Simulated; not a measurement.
# ZrGe5: from a guess to a relaxed structure, part 3 of 3

The task: take a trial cell of ZrGe5 to zero force and stress.

DFT PBE, scalar-relativistic, plane waves, PAW.

## Step 5: Final relaxation

The end of the coarse run is made exact in the group found at a tolerance of 0.06 Å and reduced to its primitive cell.

input.yaml reads:

```yaml
crystal:
  lattice:
    - [5.905027218, 0.0, 0.0]
    - [0.0, 5.905027218, 0.0]
    - [0.0, 0.0, 5.3465457647]
  atoms:
    - { symbol: Zr, position: [0.5, 0.5, 0.5] }
    - { symbol: Ge, position: [0.2970739969, 0.0, 0.5] }
    - { symbol: Ge, position: [0.7029260031, 0.0, 0.5] }
    - { symbol: Ge, position: [0.0, 0.2970739969, 0.5] }
    - { symbol: Ge, position: [0.0, 0.7029260031, 0.5] }
    - { symbol: Ge, position: [0.5, 0.5, 0.0] }
basis:
  ecutwfc: 420
kpoints:
  mp_grid: { grid: [6, 6, 8] }
hamiltonian:
  xc: pbe
scf:
  occupations: { method: gaussian, width: 0.1 }
output:
  forces: true
  stress: true
  eigenvalues: true
relax:
  adjacent_minimum: "off"
  f_tol: 0.01
  max_steps: 80
  cell: { stress_tol: 0.05 }
```

On the command line:

```console
> dft run input.yaml --threads 1 --pin off --max-ram 2560MiB --backend cpu --events-out ev --progress --plain --runs-dir out
```

What it wrote:

```text
Warning: RAYON_NUM_THREADS=1 ignored (pool sized by the plan → 1); use --threads N
Engine: dft, aarch64-unknown-linux-gnu
Pseudopotentials: kind: paw
Pseudopotential: Zr, paw, valence charge 12, recommended cutoff 420 eV (normal), Zr.paw
Pseudopotential: Ge, paw, valence charge 14, recommended cutoff 420 eV (normal), Ge.paw
Functional definition: PBE
  parameter kappa = 0.804
  parameter beta = 0.06672455060314922
  exchange = pbe_x(kappa = kappa, mu = beta*pi^2/3)
  correlation = pbe_c(beta = beta)
Crystal: 6 atoms, lattice volume = 186.431 Å³
Basis set: ecut = 420 eV, 3653 PW (Γ), exchange–correlation on 80×80×72 points (8 copies of the dense FFT grid, shifted against one another)
Bands: 50, of which v1, the nominal top of the filled ones, is band 41 counted from 1 (40 counted from 0)
Symmetry: 16 space group operations
Space group: P4/mmm (ITA 123), of the structure as read, at distance tolerance 5.7e-5 Å
k-points: 50 of 288
Non-local potential: Zr, projectors of the file, l = 0: 3, l = 1: 2, l = 2: 2, l = 3: 2
Non-local potential: Ge, projectors of the file, l = 0: 2, l = 1: 2, l = 2: 3, l = 3: 1
PAW form: soft (Blöchl's): semilocal exchange-correlation on the pseudo side does not see the compensation charge
PAW one-centre angular grid: Zr, 590 points (default); XC on 64 Gauss nodes
PAW one-centre angular grid: Ge, 590 points (default); XC on 64 Gauss nodes
Initial density: superposition of atomic densities (neutral atoms: chi_scale 0, normalization atom), corrected by the library's trained network
Initial wavefunctions: pseudopotential atomic-orbital guess
Functional: x = pbe(κ = 0.804, μ = 0.2195149727645171), c = pbe(β = 0.06672455060314922)
SCF iter   1: F=—  HF=-25654.962626 eV  |F-HF|=—  |Δ(HF+E_count)|=         —  Δρ=5.37e-3  dr2=1.09e-1  ethr=1.77e-3  ⟨swp⟩=6.2  Hψ=10093  notcnv=0  defer=1
preconditioner: auto → LDOS  [metal: Δε(μ)=0.010 eV  Ē_g=20.067 eV  σ=0.100 eV  W_gap=0.06  n_scr=32 (ndim 8)  ℏωp=23.4 eV  f_vac=0.191  D(μ)=3.72/eV (n_scr^D=18)  β→1.0]
SCF iter   2: F=—  HF=-25654.949524 eV  |F-HF|=—  |Δ(HF+E_count)|=   1.31e-2  Δρ=1.45e-3  dr2=6.68e-3  ethr=1.32e-4  ⟨swp⟩=2.0  Hψ=3322  notcnv=0  defer=16
SCF iter   3: F=—  HF=-25654.949577 eV  |F-HF|=—  |Δ(HF+E_count)|=   5.36e-5  Δρ=4.20e-4  dr2=4.74e-4  ethr=8.15e-6  ⟨swp⟩=2.0  Hψ=4249  notcnv=0  defer=16
SCF iter   4: F=—  HF=-25654.949580 eV  |F-HF|=—  |Δ(HF+E_count)|=   2.72e-6  Δρ=2.07e-4  dr2=7.41e-5  ethr=5.78e-7  ⟨swp⟩=2.0  Hψ=4266  notcnv=0  defer=16
SCF iter   5: F=—  HF=-25654.949535 eV  |F-HF|=—  |Δ(HF+E_count)|=   4.49e-5  Δρ=4.91e-5  dr2=5.31e-6  ethr=9.03e-8  ⟨swp⟩=2.0  Hψ=4255  notcnv=0  defer=16
SCF iter   6: F=—  HF=-25654.949742 eV  |F-HF|=—  |Δ(HF+E_count)|=   2.07e-4  Δρ=1.06e-5  dr2=3.22e-7  ethr=6.47e-9  ⟨swp⟩=2.1  Hψ=4253  notcnv=0  defer=16
SCF iter   7: F=-25654.949742 eV  HF=-25654.949742 eV  |F-HF|=1.15e-8  |Δ(HF+E_count)|=   7.02e-8  Δρ=2.93e-6  dr2=2.59e-8  ethr=1.22e-10  ⟨swp⟩=9.9  Hψ=10650  notcnv=0
SCF 1 converged in 7 iterations: F = -25654.949742 eV  dr2 = 2.59e-8
relax step   1: F+E_penalty+E_count = -25654.94974223 eV  Δ(F+E_penalty+E_count) = +0.000e0 eV  max|allowed force component| = 2.596e-1 eV/Å  Δτ_max = 0.0000 Å  P = -0.197 GPa  Ω = 186.431 Å³  (7 SCF iters, dr2 threshold 1.00e-7 eV, accepted)
Crystal: 6 atoms, lattice volume = 185.160 Å³
Basis set: ecut = 420 eV, 3621 PW (Γ), exchange–correlation on 80×80×72 points (8 copies of the dense FFT grid, shifted against one another)
Initial density: handed on by an earlier stage of this run
Initial wavefunctions: those handed on with the density
iter 1 solved again at ethr=3.38e-6 eV; its pass at ethr=3.10e-3 eV (dr2=2.77e-3 eV) is discarded
SCF iter   1: F=—  HF=-25654.956471 eV  |F-HF|=—  |Δ(HF+E_count)|=         —  Δρ=6.69e-4  dr2=2.82e-3  ethr=3.38e-6  ⟨swp⟩=2.0  Hψ=10723  notcnv=0
preconditioner: auto → LDOS  [metal: Δε(μ)=0.005 eV  Ē_g=20.053 eV  σ=0.100 eV  W_gap=0.03  n_scr=40 (ndim 8)  ℏωp=23.5 eV  f_vac=0.185  D(μ)=4.27/eV (n_scr^D=26)  β→1.0]
SCF iter   2: F=—  HF=-25654.956039 eV  |F-HF|=—  |Δ(HF+E_count)|=   4.32e-4  Δρ=2.26e-4  dr2=9.92e-5  ethr=3.38e-6  ⟨swp⟩=2.0  Hψ=2999  notcnv=0
SCF iter   3: F=—  HF=-25654.956269 eV  |F-HF|=—  |Δ(HF+E_count)|=   2.30e-4  Δρ=6.22e-5  dr2=1.55e-5  ethr=1.21e-7  ⟨swp⟩=3.0  Hψ=4801  notcnv=0
SCF iter   4: F=—  HF=-25654.956265 eV  |F-HF|=—  |Δ(HF+E_count)|=   3.88e-6  Δρ=2.41e-5  dr2=1.96e-6  ethr=1.89e-8  ⟨swp⟩=3.0  Hψ=4579  notcnv=0
SCF iter   5: F=-25654.956265 eV  HF=-25654.956265 eV  |F-HF|=1.63e-9  |Δ(HF+E_count)|=   5.22e-7  Δρ=5.77e-6  dr2=8.50e-8  ethr=7.32e-10  ⟨swp⟩=5.2  Hψ=8879  notcnv=0
SCF 2 converged in 5 iterations: F = -25654.956265 eV  dr2 = 8.50e-8
relax step   2: F+E_penalty+E_count = -25654.95626496 eV  Δ(F+E_penalty+E_count) = -6.523e-3 eV  max|allowed force component| = 6.443e-2 eV/Å  Δτ_max = 0.0082 Å  P = +0.053 GPa  Ω = 185.160 Å³  energy of the carried Pulay correction = +1.492e-4 eV  (5 SCF iters, dr2 threshold 6.00e-7 eV, accepted)
Crystal: 6 atoms, lattice volume = 185.497 Å³
iter 1 solved again at ethr=4.44e-7 eV; its pass at ethr=3.10e-3 eV (dr2=3.64e-4 eV) is discarded
SCF iter   1: F=—  HF=-25654.956511 eV  |F-HF|=—  |Δ(HF+E_count)|=         —  Δρ=2.37e-4  dr2=3.61e-4  ethr=4.44e-7  ⟨swp⟩=2.4  Hψ=10436  notcnv=0
preconditioner: auto → LDOS  [metal: Δε(μ)=0.005 eV  Ē_g=20.059 eV  σ=0.100 eV  W_gap=0.03  n_scr=40 (ndim 8)  ℏωp=23.5 eV  f_vac=0.186  D(μ)=4.39/eV (n_scr^D=26)  β→1.0]
SCF iter   2: F=—  HF=-25654.956465 eV  |F-HF|=—  |Δ(HF+E_count)|=   4.63e-5  Δρ=8.80e-5  dr2=2.02e-5  ethr=4.41e-7  ⟨swp⟩=2.0  Hψ=2993  notcnv=0
SCF iter   3: F=—  HF=-25654.956682 eV  |F-HF|=—  |Δ(HF+E_count)|=   2.17e-4  Δρ=3.62e-5  dr2=5.37e-6  ethr=2.46e-8  ⟨swp⟩=2.0  Hψ=4370  notcnv=0
SCF iter   4: F=—  HF=-25654.956680 eV  |F-HF|=—  |Δ(HF+E_count)|=   1.48e-6  Δρ=1.05e-5  dr2=5.03e-7  ethr=6.55e-9  ⟨swp⟩=2.0  Hψ=4355  notcnv=0
SCF iter   5: F=-25654.956680 eV  HF=-25654.956680 eV  |F-HF|=4.36e-8  |Δ(HF+E_count)|=   8.91e-8  Δρ=3.74e-6  dr2=3.94e-8  ethr=3.16e-10  ⟨swp⟩=4.4  Hψ=7740  notcnv=0
SCF 3 converged in 5 iterations: F = -25654.956680 eV  dr2 = 3.94e-8
relax step   3: F+E_penalty+E_count = -25654.95668032 eV  Δ(F+E_penalty+E_count) = -4.154e-4 eV  max|allowed force component| = 2.646e-3 eV/Å  Δτ_max = 0.0028 Å  P = +0.002 GPa  Ω = 185.497 Å³  energy of the carried Pulay correction = +1.096e-4 eV  (5 SCF iters, dr2 threshold 2.59e-7 eV, accepted)
Initial wavefunctions: pseudopotential atomic-orbital guess (no wavefunctions were taken with the density)
iter 1 solved again at ethr=2.04e-8 eV; its pass at ethr=3.10e-3 eV (dr2=1.67e-5 eV) is discarded
SCF iter   1: F=—  HF=-25654.956342 eV  |F-HF|=—  |Δ(HF+E_count)|=         —  Δρ=4.61e-6  dr2=4.11e-8  ethr=2.04e-8  ⟨swp⟩=3.8  Hψ=17455  notcnv=0
preconditioner: auto → LDOS  [metal: Δε(μ)=0.008 eV  Ē_g=20.062 eV  σ=0.100 eV  W_gap=0.04  n_scr=40 (ndim 8)  ℏωp=23.5 eV  f_vac=0.186  D(μ)=4.39/eV (n_scr^D=26)  β→1.0]
SCF iter   2: F=—  HF=-25654.956564 eV  |F-HF|=—  |Δ(HF+E_count)|=   2.23e-4  Δρ=4.67e-6  dr2=3.51e-8  ethr=5.01e-11  ⟨swp⟩=2.7  Hψ=4658  notcnv=0
SCF iter   3: F=—  HF=-25654.956564 eV  |F-HF|=—  |Δ(HF+E_count)|=   3.61e-8  Δρ=9.97e-7  dr2=1.64e-9  ethr=4.27e-11  ⟨swp⟩=2.0  Hψ=4359  notcnv=0
SCF iter   4: F=—  HF=-25654.956564 eV  |F-HF|=—  |Δ(HF+E_count)|=  2.04e-10  Δρ=2.32e-7  dr2=1.22e-10  ethr=2.00e-12  ⟨swp⟩=2.0  Hψ=4364  notcnv=0
SCF iter   5: F=-25654.956564 eV  HF=-25654.956564 eV  |F-HF|=0.00e0  |Δ(HF+E_count)|=  7.28e-11  Δρ=5.99e-8  dr2=6.57e-12  ethr=1.00e-12  ⟨swp⟩=5.2  Hψ=8055  notcnv=0
SCF 4 converged in 5 iterations: F = -25654.956564 eV  dr2 = 6.57e-12
relax step   4: F+E_penalty+E_count = -25654.95656429 eV  Δ(F+E_penalty+E_count) = +1.160e-4 eV  max|allowed force component| = 2.607e-3 eV/Å  Δτ_max = 0.0000 Å  P = +0.002 GPa  Ω = 185.497 Å³  stress off target by 7.54e-3 GPa  SCF on the basis re-selected at this cell (its energy is not comparable with the rows above)  (5 SCF iters)
basis re-selected at this cell: Δ(F+E_penalty+E_count) = +1.160e-4 eV, ΔP = -0.000 GPa vs the last step (what re-selecting the basis moved, of the pressure what is left beyond the Pulay correction that the steps carried, after the strain that the cell walked since its last selection, with what the two solves' SCF thresholds leave and, on support functions, any second-order correction that the steps lacked; it is no measure of the basis error at this ecutwfc). This SCF's stress stands 7.54e-3 GPa from its target on what of the cell is left free (relax.cell.stress_tol is 5.00e-2 GPa) and its largest allowed force component is 2.61e-3 eV/Å (relax.f_tol is 1.00e-2 eV/Å): within both
SCF converged after 5 iterations
Free energy (F): -25654.956564 eV
Harris-Foulkes:  -25654.956564 eV  (|F-HF|=0.00e0)
Internal energy: -25654.934602 eV  (E = F + TS)
E sigma→0 (E₀):  -25654.945583 eV
Entropy (-TS):   -0.021962 eV (-3.660 meV/atom)
Fermi energy:    5.861262 eV
--- Per-component energies (eV) ---
  E_band       = -1128.826764
  E_kinetic    = 880.240742
  E_local      = -15545.968925  (includes V_loc(G=0)·N_el)
  E_nonlocal   = 2161.243192
  E_hartree    = 6751.901344
  E_xc         = -534.958271
  E_vxc        = -507.160215  (∫ρ·V_xc dr)
  E_paw        = -13040.199578  (= ΣΔE_a)
  E_vpaw       = -1620.985866  (= ΣTr[D̂ρ^β])
  E_aug_tail   = 0.001471  (compensation charges beyond the density's cutoff)
  E_ewald      = -6327.194577
  E_smearing   = -0.021962  (= −TS)
  E_closure    = 0.000000  (closes the sum)
  Σ components = -25654.956564   (vs F -25654.956564, Δ=0.00e0)
--- Forces (eV/Å), atoms counted from 1 ---
  atom   1  Zr    -0.00000000    -0.00000000     0.00000000
  atom   2  Ge     0.00260726    -0.00000000     0.00000000
  atom   3  Ge    -0.00260726     0.00000000     0.00000000
  atom   4  Ge     0.00000000     0.00260726     0.00000000
  atom   5  Ge    -0.00000000    -0.00260726     0.00000000
  atom   6  Ge    -0.00000000    -0.00000000     0.00000000
  max |Σ_I F_I| component: 1.39e-17 eV/Å
--- Stress (GPa, compression-positive) ---
       -0.001336       0.000000       0.000000
        0.000000      -0.001336       0.000000
        0.000000       0.000000       0.007542
  P = ⅓ Tr σ = 0.0016 GPa (0.016 kbar)
--- Band table (eV; the first three rows and the last of 50) ---
  k-point 0: bands = ["-43.5315", "-21.6103", "-21.6103", "-21.4707", "-19.1510", "-19.0114", "-19.0087", "-19.0057", "-19.0057", "-18.9813", "-18.9572", "-18.9269", "-18.9114", "-18.9049", "-18.9049", "-18.8343", "-18.8343", "-18.8291", "-18.8291", "-18.8260", "-18.8255", "-18.7569", "-18.7569", "-18.6735", "-18.6717", "-18.6715", "-18.5353", "-18.5353", "-18.5181", "-5.8126", "-2.6571", "-2.1168", "-1.3331", "-1.3331", "1.0473", "2.9741", "3.2525", "5.1493", "5.1493", "6.0768", "6.0768", "6.5500", "6.6816", "7.3431", "7.3431", "7.5714", "7.8770", "8.2426", "8.2426", "8.9198"]
  k-point 1: bands = ["-43.5315", "-21.6105", "-21.6105", "-21.4768", "-19.1510", "-19.0114", "-19.0087", "-19.0057", "-19.0057", "-18.9813", "-18.9572", "-18.9269", "-18.9115", "-18.9049", "-18.9049", "-18.8343", "-18.8343", "-18.8291", "-18.8291", "-18.8260", "-18.8255", "-18.7569", "-18.7569", "-18.6735", "-18.6717", "-18.6714", "-18.5348", "-18.5348", "-18.5107", "-5.8040", "-2.6525", "-2.0549", "-1.3266", "-1.3266", "1.0412", "2.9795", "3.1853", "5.0368", "5.0368", "5.9365", "5.9725", "5.9725", "6.5652", "7.5732", "7.6719", "7.6719", "7.9655", "8.1804", "8.1804", "9.1463"]
  k-point 2: bands = ["-43.5314", "-21.6110", "-21.6110", "-21.4915", "-19.1510", "-19.0114", "-19.0087", "-19.0057", "-19.0057", "-18.9813", "-18.9572", "-18.9269", "-18.9115", "-18.9049", "-18.9049", "-18.8343", "-18.8343", "-18.8291", "-18.8291", "-18.8260", "-18.8255", "-18.7569", "-18.7569", "-18.6735", "-18.6716", "-18.6714", "-18.5338", "-18.5338", "-18.4929", "-5.7831", "-2.6413", "-1.8934", "-1.3108", "-1.3108", "1.0204", "2.9928", "3.0685", "4.7781", "4.7781", "4.8779", "5.8823", "5.8823", "6.3174", "7.5775", "7.9298", "7.9298", "8.0277", "8.4422", "8.4422", "9.1496"]
  k-point 49: bands = ["-43.5312", "-21.6128", "-21.6128", "-21.5121", "-19.0953", "-19.0800", "-19.0800", "-18.9763", "-18.9763", "-18.9473", "-18.9268", "-18.9268", "-18.9261", "-18.8969", "-18.8590", "-18.8590", "-18.8516", "-18.8405", "-18.8278", "-18.8097", "-18.7965", "-18.7837", "-18.7837", "-18.6929", "-18.6717", "-18.6714", "-18.5324", "-18.5324", "-18.4681", "-4.3337", "-3.9193", "-3.9193", "-1.5239", "0.9740", "3.3135", "3.3135", "3.5916", "3.6273", "3.9356", "3.9356", "4.4462", "5.0298", "5.7936", "6.9610", "6.9610", "9.2118", "9.2118", "9.6363", "9.6363", "9.8638"]
--- Relaxed structure (3 steps of the walk, 3 accepted, 1 SCFs on fresh bases) ---
  F+E_penalty+E_count = -25654.95656429 eV   max|allowed force component| = 2.607e-3 eV/Å   (the final SCF, on the basis selected at the relaxed cell)
  cell:  # Å, volume = 185.4968 Å³
    - [5.903284440667898, 0.0, 0.0]
    - [2.4884755060388324e-35, 5.903284440667898, 0.0]
    - [0.0, 0.0, 5.322909430080439]
  atoms:
    - { symbol: Zr, position: [0.5000000000000001, 0.5000000000000001, 0.5] }
    - { symbol: Ge, position: [0.2989464763966628, -1.2240442281457873e-20, 0.5] }
    - { symbol: Ge, position: [0.7010535236033374, -1.224044228145789e-20, 0.5] }
    - { symbol: Ge, position: [2.4480884562915428e-20, 0.2989464763966628, 0.5] }
    - { symbol: Ge, position: [2.448088456291543e-20, 0.7010535236033374, 0.5] }
    - { symbol: Ge, position: [0.5000000000000001, 0.5000000000000001, 0.0] }
```

Wall time 1.8 min (1 thread of Arm Neoverse V1, shared host); peak memory 0.64 GiB.

The steps of the relaxation:

```
step  energy from step 1 (eV/cell)  largest force component (eV/Å)  pressure (GPa)  volume (Å³)
   1                        0.0000                          0.2596           -0.20       186.43
   2                       -0.0065                          0.0644            0.05       185.16
   3                       -0.0069                          0.0026            0.00       185.50
   4                       -0.0068                          0.0026            0.00       185.50
```

Step 1 is the start. Step 4 repeats the geometry before it on a plane-wave basis chosen anew for that cell, so its energy need not be comparable with the rows above.

|  | before | after | change |
| --- | --- | --- | --- |
| a (Å) | 5.905 | 5.903 | 0.0 % |
| b (Å) | 5.905 | 5.903 | 0.0 % |
| c (Å) | 5.347 | 5.323 | -0.4 % |
| volume (Å³/atom) | 31.07 | 30.92 | -0.5 % |
| shortest distance (Å) | 2.397 | 2.374 | -1.0 % |
| space group (0.01 Å) | P4/mmm | P4/mmm | same |

Forces and stress were held to the start's 16 operations: a distortion of lower symmetry was not tested.

## Step 6: Outcome

What follows sums up all 3 parts. Changes of volume or cell count from the first structure of part 1.

```
                              quantity                                                                      value
symmetry at the end (tolerance 0.05 Å)                                               space group P4/mmm (No. 123)
                     conventional cell  a = 5.903 Å, b = 5.903 Å, c = 5.323 Å, α = 90.00°, β = 90.00°, γ = 90.00°
                                volume                                                              30.92 Å³/atom
              energy over the elements                                                              +0.63 eV/atom
                       gap on the mesh                                                               none (metal)
```

**Reading.** The symmetry goes from space group P4mm (No. 99) to space group P4/mmm (No. 123), and the volume per atom grows by 43.4 % from the first guess. The formation energy is positive, so the separate elements lie lower. No finished test with a distortion of lower symmetry is shown, so the end may be a saddle point. Where forces pass 15 eV/Å atoms stand far too close, the PAW spheres overlap strongly and those numbers are rough. Other magnetic orders were not searched.
